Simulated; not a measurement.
# TaBiO4: one candidate structure, part 3 of 3

Aim: relax TaBiO4 from this start, RbAlF4 type (P4/mmm, No. 123), and see where it ends.

DFT PBE, scalar-relativistic, plane waves, PAW.

## 4. Full relaxation

input.yaml

```yaml
crystal:
  lattice:
    - [3.8138645007, 0.0, 0.0]
    - [0.0, 3.8138645007, 0.0]
    - [0.0, 0.0, 6.7491589197]
  atoms:
    - { symbol: Ta, position: [0.5, 0.5, 0.5] }
    - { symbol: Bi, position: [0.0, 0.0, 0.0] }
    - { symbol: O, position: [0.5, 0.0, 0.0] }
    - { symbol: O, position: [0.0, 0.5, 0.0] }
    - { symbol: O, position: [0.0, 0.0, 0.3280669096] }
    - { symbol: O, position: [0.0, 0.0, 0.6719330904] }
basis:
  ecutwfc: 420
kpoints:
  mp_grid: { grid: [10, 10, 6] }
hamiltonian:
  xc: pbe
scf:
  occupations: { method: gaussian, width: 0.1 }
output:
  forces: true
  stress: true
  eigenvalues: true
relax:
  adjacent_minimum: "off"
  f_tol: 0.01
  max_steps: 80
  cell: { stress_tol: 0.05 }
```

Run with:

```console
$ dft run input.yaml --threads 1 --pin off --max-ram 2560MiB --backend cpu --events-out ev --progress --plain --runs-dir out
```

Standard output:

```text
Warning: RAYON_NUM_THREADS=1 ignored (pool sized by the plan → 1); use --threads N
Engine: dft, aarch64-unknown-linux-gnu
Pseudopotentials: kind: paw
Pseudopotential: Ta, paw, valence charge 13, recommended cutoff 420 eV (normal), Ta.paw
Pseudopotential: Bi, paw, valence charge 15, recommended cutoff 420 eV (normal), Bi.paw
Pseudopotential: O, paw, valence charge 6, recommended cutoff 420 eV (normal), O.paw
Functional definition: PBE
  parameter kappa = 0.804
  parameter beta = 0.06672455060314922
  exchange = pbe_x(kappa = kappa, mu = beta*pi^2/3)
  correlation = pbe_c(beta = beta)
Crystal: 6 atoms, lattice volume = 98.170 Å³
Basis set: ecut = 420 eV, 1911 PW (Γ), exchange–correlation on 54×54×96 points (8 copies of the dense FFT grid, shifted against one another)
Bands: 32, of which v1, the nominal top of the filled ones, is band 26 counted from 1 (25 counted from 0)
Symmetry: 16 space group operations
Space group: P4/mmm (ITA 123), of the structure as read, at distance tolerance 4.6e-5 Å
k-points: 84 of 600
Non-local potential: Ta, projectors of the file, l = 0: 3, l = 1: 2, l = 2: 2, l = 3: 1
Non-local potential: Bi, projectors of the file, l = 0: 2, l = 1: 2, l = 2: 2, l = 3: 2
Non-local potential: O, projectors of the file, l = 0: 2, l = 1: 2, l = 2: 1
PAW form: soft (Blöchl's): semilocal exchange-correlation on the pseudo side does not see the compensation charge
PAW one-centre angular grid: Ta, 590 points (default); XC on 64 Gauss nodes
PAW one-centre angular grid: Bi, 590 points (default); XC on 64 Gauss nodes
PAW one-centre angular grid: O, 110 points (default); XC on 64 Gauss nodes
Initial density: superposition of atomic densities (neutral atoms: chi_scale 0, normalization atom), corrected by the library's trained network
Initial wavefunctions: pseudopotential atomic-orbital guess
Functional: x = pbe(κ = 0.804, μ = 0.2195149727645171), c = pbe(β = 0.06672455060314922)
SCF iter   1: F=—  HF=-24585.552713 eV  |F-HF|=—  |Δ(HF+E_count)|=         —  Δρ=1.54e-2  dr2=2.90e-1  ethr=1.77e-3  ⟨swp⟩=5.9  Hψ=11780  notcnv=0
preconditioner: auto → LDOS  [metal: Δε(μ)=0.015 eV  Ē_g=11.504 eV  σ=0.100 eV  W_gap=0.09  n_scr=20 (ndim 8)  ℏωp=24.9 eV  f_vac=0.020  D(μ)=6.90/eV (n_scr^D=66)  β→1.0]
SCF iter   2: F=—  HF=-24585.572482 eV  |F-HF|=—  |Δ(HF+E_count)|=   1.98e-2  Δρ=2.10e-2  dr2=4.85e-1  ethr=5.57e-4  ⟨swp⟩=2.0  Hψ=5753  notcnv=0  defer=44
SCF iter   3: F=—  HF=-24585.509797 eV  |F-HF|=—  |Δ(HF+E_count)|=   6.27e-2  Δρ=4.56e-3  dr2=1.85e-2  ethr=5.57e-4  ⟨swp⟩=2.0  Hψ=3289  notcnv=0  defer=44
SCF iter   4: F=—  HF=-24585.508523 eV  |F-HF|=—  |Δ(HF+E_count)|=   1.27e-3  Δρ=1.35e-3  dr2=1.91e-3  ethr=3.56e-5  ⟨swp⟩=1.9  Hψ=3582  notcnv=0  defer=29
SCF iter   5: F=—  HF=-24585.508392 eV  |F-HF|=—  |Δ(HF+E_count)|=   1.32e-4  Δρ=7.10e-4  dr2=9.51e-4  ethr=3.67e-6  ⟨swp⟩=2.2  Hψ=3535  notcnv=0  defer=29
SCF iter   6: F=—  HF=-24585.508317 eV  |F-HF|=—  |Δ(HF+E_count)|=   7.45e-5  Δρ=4.28e-4  dr2=3.28e-4  ethr=1.83e-6  ⟨swp⟩=1.0  Hψ=2661  notcnv=0  defer=29
SCF iter   7: F=—  HF=-24585.508285 eV  |F-HF|=—  |Δ(HF+E_count)|=   3.16e-5  Δρ=2.02e-4  dr2=7.83e-5  ethr=6.31e-7  ⟨swp⟩=1.9  Hψ=2934  notcnv=0  defer=29
SCF iter   8: F=—  HF=-24585.507892 eV  |F-HF|=—  |Δ(HF+E_count)|=   3.93e-4  Δρ=5.14e-5  dr2=8.71e-6  ethr=1.51e-7  ⟨swp⟩=2.2  Hψ=3935  notcnv=0  defer=29
SCF iter   9: F=—  HF=-24585.507892 eV  |F-HF|=—  |Δ(HF+E_count)|=   7.55e-8  Δρ=2.31e-5  dr2=8.92e-7  ethr=1.67e-8  ⟨swp⟩=2.0  Hψ=2960  notcnv=0  defer=27
SCF iter  10: F=-24585.507892 eV  HF=-24585.507892 eV  |F-HF|=1.59e-8  |Δ(HF+E_count)|=   5.86e-8  Δρ=4.96e-6  dr2=3.39e-8  ethr=1.92e-10  ⟨swp⟩=5.9  Hψ=11917  notcnv=0
SCF 1 converged in 10 iterations: F = -24585.507892 eV  dr2 = 3.39e-8
relax step   1: F+E_penalty+E_count = -24585.50789191 eV  Δ(F+E_penalty+E_count) = +0.000e0 eV  max|allowed force component| = 1.154e-2 eV/Å  Δτ_max = 0.0000 Å  P = -0.003 GPa  Ω = 98.170 Å³  (10 SCF iters, dr2 threshold 1.00e-7 eV, accepted)
Crystal: 6 atoms, lattice volume = 98.121 Å³
Initial density: handed on by an earlier stage of this run
Initial wavefunctions: those handed on with the density
iter 1 solved again at ethr=5.80e-8 eV; its pass at ethr=3.10e-3 eV (dr2=3.02e-5 eV) is discarded
SCF iter   1: F=—  HF=-24585.508444 eV  |F-HF|=—  |Δ(HF+E_count)|=         —  Δρ=1.36e-4  dr2=3.40e-5  ethr=5.80e-8  ⟨swp⟩=2.1  Hψ=13328  notcnv=0
preconditioner: auto → LDOS  [metal: Δε(μ)=0.003 eV  Ē_g=11.401 eV  σ=0.100 eV  W_gap=0.02  n_scr=20 (ndim 8)  ℏωp=24.9 eV  f_vac=0.017  D(μ)=7.04/eV (n_scr^D=66)  β→1.0]
SCF iter   2: F=—  HF=-24585.508053 eV  |F-HF|=—  |Δ(HF+E_count)|=   3.91e-4  Δρ=1.68e-4  dr2=2.80e-5  ethr=5.80e-8  ⟨swp⟩=2.5  Hψ=4637  notcnv=0
SCF iter   3: F=—  HF=-24585.508047 eV  |F-HF|=—  |Δ(HF+E_count)|=   5.79e-6  Δρ=4.11e-5  dr2=2.86e-6  ethr=5.38e-8  ⟨swp⟩=2.4  Hψ=4054  notcnv=0
SCF iter   4: F=—  HF=-24585.508045 eV  |F-HF|=—  |Δ(HF+E_count)|=   2.34e-6  Δρ=1.33e-5  dr2=2.52e-7  ethr=5.49e-9  ⟨swp⟩=1.4  Hψ=2744  notcnv=0
SCF iter   5: F=—  HF=-24585.508045 eV  |F-HF|=—  |Δ(HF+E_count)|=   8.40e-9  Δρ=6.85e-6  dr2=7.67e-8  ethr=4.85e-10  ⟨swp⟩=2.0  Hψ=3353  notcnv=0
SCF iter   6: F=—  HF=-24585.508045 eV  |F-HF|=—  |Δ(HF+E_count)|=   1.95e-9  Δρ=2.69e-6  dr2=1.31e-8  ethr=1.47e-10  ⟨swp⟩=1.1  Hψ=2693  notcnv=0
SCF iter   7: F=-24585.508045 eV  HF=-24585.508045 eV  |F-HF|=9.64e-10  |Δ(HF+E_count)|=   1.27e-9  Δρ=1.04e-6  dr2=1.73e-9  ethr=1.60e-11  ⟨swp⟩=4.6  Hψ=8832  notcnv=0
SCF 2 converged in 7 iterations: F = -24585.508045 eV  dr2 = 1.73e-9
relax step   2: F+E_penalty+E_count = -24585.50804495 eV  Δ(F+E_penalty+E_count) = -1.530e-4 eV  max|allowed force component| = 1.834e-2 eV/Å  Δτ_max = 0.0016 Å  P = +0.023 GPa  Ω = 98.121 Å³  energy of the carried Pulay correction = +1.617e-4 eV  (7 SCF iters, dr2 threshold 8.32e-9 eV, rejected (line search))
Crystal: 6 atoms, lattice volume = 98.153 Å³
iter 1 solved again at ethr=1.92e-8 eV; its pass at ethr=3.10e-3 eV (dr2=1.00e-5 eV) is discarded
SCF iter   1: F=—  HF=-24585.508365 eV  |F-HF|=—  |Δ(HF+E_count)|=         —  Δρ=8.61e-5  dr2=1.10e-5  ethr=1.92e-8  ⟨swp⟩=2.0  Hψ=13328  notcnv=0
preconditioner: auto → LDOS  [metal: Δε(μ)=0.003 eV  Ē_g=11.396 eV  σ=0.100 eV  W_gap=0.02  n_scr=20 (ndim 8)  ℏωp=24.9 eV  f_vac=0.017  D(μ)=7.03/eV (n_scr^D=66)  β→1.0]
SCF iter   2: F=—  HF=-24585.507962 eV  |F-HF|=—  |Δ(HF+E_count)|=   4.03e-4  Δρ=9.26e-5  dr2=8.44e-6  ethr=1.92e-8  ⟨swp⟩=2.0  Hψ=4511  notcnv=0
SCF iter   3: F=—  HF=-24585.507949 eV  |F-HF|=—  |Δ(HF+E_count)|=   1.30e-5  Δρ=2.12e-5  dr2=7.13e-7  ethr=1.62e-8  ⟨swp⟩=2.4  Hψ=4027  notcnv=0
SCF iter   4: F=—  HF=-24585.507961 eV  |F-HF|=—  |Δ(HF+E_count)|=   1.28e-5  Δρ=8.30e-6  dr2=7.38e-8  ethr=1.37e-9  ⟨swp⟩=1.7  Hψ=2838  notcnv=0
SCF iter   5: F=—  HF=-24585.507961 eV  |F-HF|=—  |Δ(HF+E_count)|=  5.35e-10  Δρ=3.15e-6  dr2=1.59e-8  ethr=1.42e-10  ⟨swp⟩=2.0  Hψ=3382  notcnv=0
SCF iter   6: F=—  HF=-24585.507961 eV  |F-HF|=—  |Δ(HF+E_count)|=   1.04e-9  Δρ=1.28e-6  dr2=2.97e-9  ethr=3.06e-11  ⟨swp⟩=1.0  Hψ=2691  notcnv=0
SCF iter   7: F=—  HF=-24585.507961 eV  |F-HF|=—  |Δ(HF+E_count)|=  3.97e-10  Δρ=5.09e-7  dr2=4.76e-10  ethr=5.70e-12  ⟨swp⟩=1.7  Hψ=2921  notcnv=0
SCF iter   8: F=—  HF=-24585.507961 eV  |F-HF|=—  |Δ(HF+E_count)|=  2.91e-11  Δρ=2.06e-7  dr2=6.39e-11  ethr=1.00e-12  ⟨swp⟩=2.0  Hψ=3323  notcnv=0
SCF iter   9: F=-24585.507961 eV  HF=-24585.507961 eV  |F-HF|=1.46e-11  |Δ(HF+E_count)|=  1.46e-11  Δρ=5.30e-8  dr2=3.83e-12  ethr=1.00e-12  ⟨swp⟩=4.4  Hψ=8863  notcnv=0
SCF 3 converged in 9 iterations: F = -24585.507961 eV  dr2 = 3.83e-12
relax step   3: F+E_penalty+E_count = -24585.50796137 eV  Δ(F+E_penalty+E_count) = -6.947e-5 eV  max|allowed force component| = 6.186e-4 eV/Å  Δτ_max = 0.0006 Å  P = +0.001 GPa  Ω = 98.153 Å³  energy of the carried Pulay correction = +5.683e-5 eV  (9 SCF iters, accepted)
Initial wavefunctions: pseudopotential atomic-orbital guess (no wavefunctions were taken with the density)
iter 1 solved again at ethr=1.41e-8 eV; its pass at ethr=3.10e-3 eV (dr2=7.31e-6 eV) is discarded
SCF iter   1: F=—  HF=-24585.508285 eV  |F-HF|=—  |Δ(HF+E_count)|=         —  Δρ=8.83e-6  dr2=2.38e-8  ethr=1.41e-8  ⟨swp⟩=4.1  Hψ=21155  notcnv=0
preconditioner: auto → LDOS  [metal: Δε(μ)=0.003 eV  Ē_g=11.397 eV  σ=0.100 eV  W_gap=0.02  n_scr=20 (ndim 8)  ℏωp=24.9 eV  f_vac=0.017  D(μ)=7.03/eV (n_scr^D=66)  β→1.0]
SCF iter   2: F=—  HF=-24585.507891 eV  |F-HF|=—  |Δ(HF+E_count)|=   3.93e-4  Δρ=9.87e-6  dr2=4.80e-8  ethr=4.58e-11  ⟨swp⟩=3.5  Hψ=6540  notcnv=0
SCF iter   3: F=—  HF=-24585.507892 eV  |F-HF|=—  |Δ(HF+E_count)|=   8.98e-9  Δρ=4.76e-6  dr2=6.05e-9  ethr=4.58e-11  ⟨swp⟩=2.0  Hψ=3873  notcnv=0
SCF iter   4: F=—  HF=-24585.507892 eV  |F-HF|=—  |Δ(HF+E_count)|=   3.82e-9  Δρ=3.50e-6  dr2=4.00e-9  ethr=1.16e-11  ⟨swp⟩=1.5  Hψ=2811  notcnv=0
SCF iter   5: F=—  HF=-24585.507892 eV  |F-HF|=—  |Δ(HF+E_count)|=   3.64e-9  Δρ=1.18e-6  dr2=4.31e-10  ethr=7.68e-12  ⟨swp⟩=2.1  Hψ=3583  notcnv=0
SCF iter   6: F=—  HF=-24585.507892 eV  |F-HF|=—  |Δ(HF+E_count)|=  3.89e-10  Δρ=5.38e-7  dr2=9.47e-11  ethr=1.00e-12  ⟨swp⟩=2.0  Hψ=4059  notcnv=0
SCF iter   7: F=-24585.507892 eV  HF=-24585.507892 eV  |F-HF|=1.46e-11  |Δ(HF+E_count)|=  6.18e-11  Δρ=2.18e-7  dr2=1.60e-11  ethr=1.00e-12  ⟨swp⟩=4.5  Hψ=9367  notcnv=0
SCF 4 converged in 7 iterations: F = -24585.507892 eV  dr2 = 1.60e-11
relax step   4: F+E_penalty+E_count = -24585.50789151 eV  Δ(F+E_penalty+E_count) = +6.986e-5 eV  max|allowed force component| = 6.293e-4 eV/Å  Δτ_max = 0.0000 Å  P = +0.000 GPa  Ω = 98.153 Å³  stress off target by 1.90e-2 GPa  SCF on the basis re-selected at this cell (its energy is not comparable with the rows above)  (7 SCF iters)
basis re-selected at this cell: Δ(F+E_penalty+E_count) = +6.986e-5 eV, ΔP = -0.001 GPa vs the last step (what re-selecting the basis moved, of the pressure what is left beyond the Pulay correction that the steps carried, after the strain that the cell walked since its last selection, with what the two solves' SCF thresholds leave and, on support functions, any second-order correction that the steps lacked; it is no measure of the basis error at this ecutwfc). This SCF's stress stands 1.90e-2 GPa from its target on what of the cell is left free (relax.cell.stress_tol is 5.00e-2 GPa) and its largest allowed force component is 6.29e-4 eV/Å (relax.f_tol is 1.00e-2 eV/Å): within both
SCF converged after 7 iterations
Free energy (F): -24585.507892 eV
Harris-Foulkes:  -24585.507892 eV  (|F-HF|=1.46e-11)
Internal energy: -24585.472739 eV  (E = F + TS)
E sigma→0 (E₀):  -24585.490315 eV
Entropy (-TS):   -0.035153 eV (-5.859 meV/atom)
Fermi energy:    7.878986 eV
--- Per-component energies (eV) ---
  E_band       = -393.692592
  E_kinetic    = 1354.358176
  E_local      = -4225.703549  (includes V_loc(G=0)·N_el)
  E_nonlocal   = 779.700086
  E_hartree    = 1478.612933
  E_xc         = -650.885427
  E_vxc        = -707.176333  (∫ρ·V_xc dr)
  E_paw        = -19699.974535  (= ΣΔE_a)
  E_vpaw       = -552.105824  (= ΣTr[D̂ρ^β])
  E_aug_tail   = 0.009079  (compensation charges beyond the density's cutoff)
  E_ewald      = -3621.589502
  E_smearing   = -0.035153  (= −TS)
  E_closure    = -0.000000  (closes the sum)
  Σ components = -24585.507892   (vs F -24585.507892, Δ=0.00e0)
--- Forces (eV/Å), atoms counted from 1 ---
  atom   1  Ta    -0.00000000    -0.00000000     0.00000000
  atom   2  Bi     0.00000000     0.00000000     0.00000000
  atom   3  O     -0.00000000     0.00000000     0.00000000
  atom   4  O     -0.00000000     0.00000000     0.00000000
  atom   5  O      0.00000000     0.00000000    -0.00062933
  atom   6  O      0.00000000     0.00000000     0.00062933
  max |Σ_I F_I| component: 1.08e-19 eV/Å
--- Stress (GPa, compression-positive) ---
       -0.008951       0.000000       0.000000
        0.000000      -0.008951       0.000000
        0.000000       0.000000       0.018952
  P = ⅓ Tr σ = 0.0003 GPa (0.003 kbar)
--- Band table (eV; the first three rows and the last of 84) ---
  k-point 0: bands = ["-62.5486", "-28.8160", "-28.8160", "-28.8092", "-15.8865", "-15.1925", "-14.0835", "-14.0835", "-14.0381", "-11.5605", "-8.9685", "-8.8016", "-6.4623", "1.1089", "1.1089", "2.5061", "3.3143", "5.3794", "5.3794", "5.6603", "5.6603", "6.0730", "6.2380", "6.3081", "6.3081", "6.5559", "6.7744", "7.4768", "8.5554", "8.6975", "8.9557", "8.9557"]
  k-point 1: bands = ["-62.5486", "-28.8160", "-28.8160", "-28.8092", "-15.8865", "-15.1921", "-14.0835", "-14.0835", "-14.0381", "-11.5390", "-9.2790", "-8.4952", "-6.4623", "1.1093", "1.1093", "2.4219", "3.4172", "5.3688", "5.3688", "5.6485", "5.6671", "5.6671", "6.0385", "6.3127", "6.3127", "6.5964", "7.2762", "7.6070", "8.5554", "8.7915", "8.9552", "8.9552"]
  k-point 2: bands = ["-62.5486", "-28.8160", "-28.8160", "-28.8093", "-15.8865", "-15.1911", "-14.0835", "-14.0835", "-14.0381", "-11.4926", "-9.5689", "-8.2167", "-6.4623", "1.1102", "1.1102", "2.2742", "3.6607", "4.9650", "5.3491", "5.3491", "5.6793", "5.6793", "5.9816", "6.3214", "6.3214", "6.6657", "7.7200", "7.8413", "8.5553", "8.9544", "8.9544", "9.0434"]
  k-point 83: bands = ["-62.5473", "-28.8430", "-28.8430", "-28.8043", "-14.8659", "-14.5644", "-14.1484", "-14.1373", "-14.1373", "-10.1665", "-10.1665", "-9.5494", "-8.9853", "-3.9742", "3.1129", "4.2130", "4.2130", "4.5826", "4.7873", "4.7873", "6.4011", "6.4011", "7.3054", "7.3717", "7.7340", "7.7924", "8.4595", "9.0335", "9.0335", "9.0443", "10.1028", "14.0547"]
--- Relaxed structure (3 steps of the walk, 2 accepted, 1 SCFs on fresh bases) ---
  F+E_penalty+E_count = -24585.50789151 eV   max|allowed force component| = 6.293e-4 eV/Å   (the final SCF, on the basis selected at the relaxed cell)
  cell:  # Å, volume = 98.1529 Å³
    - [3.81410192108561, 0.0, 0.0]
    - [0.0, 3.81410192108561, 0.0]
    - [0.0, 0.0, 6.747118742489988]
  atoms:
    - { symbol: Ta, position: [0.5000000000000001, 0.5000000000000001, 0.5] }
    - { symbol: Bi, position: [4.1095476800728376e-39, -7.191708440127467e-39, 0.0] }
    - { symbol: O, position: [0.5000000000000001, 5.136934600091048e-39, 0.0] }
    - { symbol: O, position: [2.8766833760509867e-38, 0.5000000000000001, 0.0] }
    - { symbol: O, position: [4.1095476800728376e-39, -1.0273869200182094e-39, 0.32816101699095374] }
    - { symbol: O, position: [4.1095476800728376e-39, -1.0273869200182094e-39, 0.6718389830090463] }
```

It took 80 s on 1 thread of Arm Neoverse V1, shared host; peak memory 0.51 GiB.

Step by step:

```
step  E - E(step 1) (eV/cell)  largest force component (eV/Å)  pressure (GPa)  volume (Å³)
   1                   0.0000                          0.0115            0.00        98.17
   2                  -0.0002                          0.0183            0.02        98.12
   3                  -0.0001                          0.0006            0.00        98.15
   4                   0.0000                          0.0006            0.00        98.15
```

Step 1 is the start. Step 4 repeats the geometry before it on a plane-wave basis chosen anew for that cell, so its energy need not be comparable with the rows above. Step 2 was tried and not accepted.

|  | before | after | change |
| --- | --- | --- | --- |
| a (Å) | 3.814 | 3.814 | 0.0 % |
| b (Å) | 3.814 | 3.814 | 0.0 % |
| c (Å) | 6.749 | 6.747 | 0.0 % |
| volume (Å³/atom) | 16.36 | 16.36 | 0.0 % |
| shortest distance (Å) | 1.907 | 1.907 | 0.0 % |
| space group (0.01 Å) | P4/mmm | P4/mmm | same |

Forces and stress were held to the start's 16 operations: a distortion of lower symmetry was not tested.

## 5. Results

This closing draws on all 3 parts. Changes of volume or cell count from the first structure of part 1.

Formation energies count from the elements, computed with the same settings in runs not shown here.

```
                          quantity                                                                      value
                              cell  a = 3.814 Å, b = 3.814 Å, c = 6.747 Å, α = 90.00°, β = 90.00°, γ = 90.00°
                       space group                                                           P4/mmm (No. 123)
                            volume                                                              16.36 Å³/atom
                   gap on the mesh                                                               none (metal)
formation energy from the elements                                                             +0.531 eV/atom
```

**Reading.** The space group stayed P4/mmm, and from the first guess the volume went from 13.34 to 16.36 Å³/atom. The formation energy of +0.53 eV/atom is positive, so the elements lie lower than this structure; another structure of the compound can lie lower. Spin-orbit coupling is left out for Bi, Ta. Where forces pass 15 eV/Å atoms stand far too close, the PAW spheres overlap strongly and those numbers are rough.
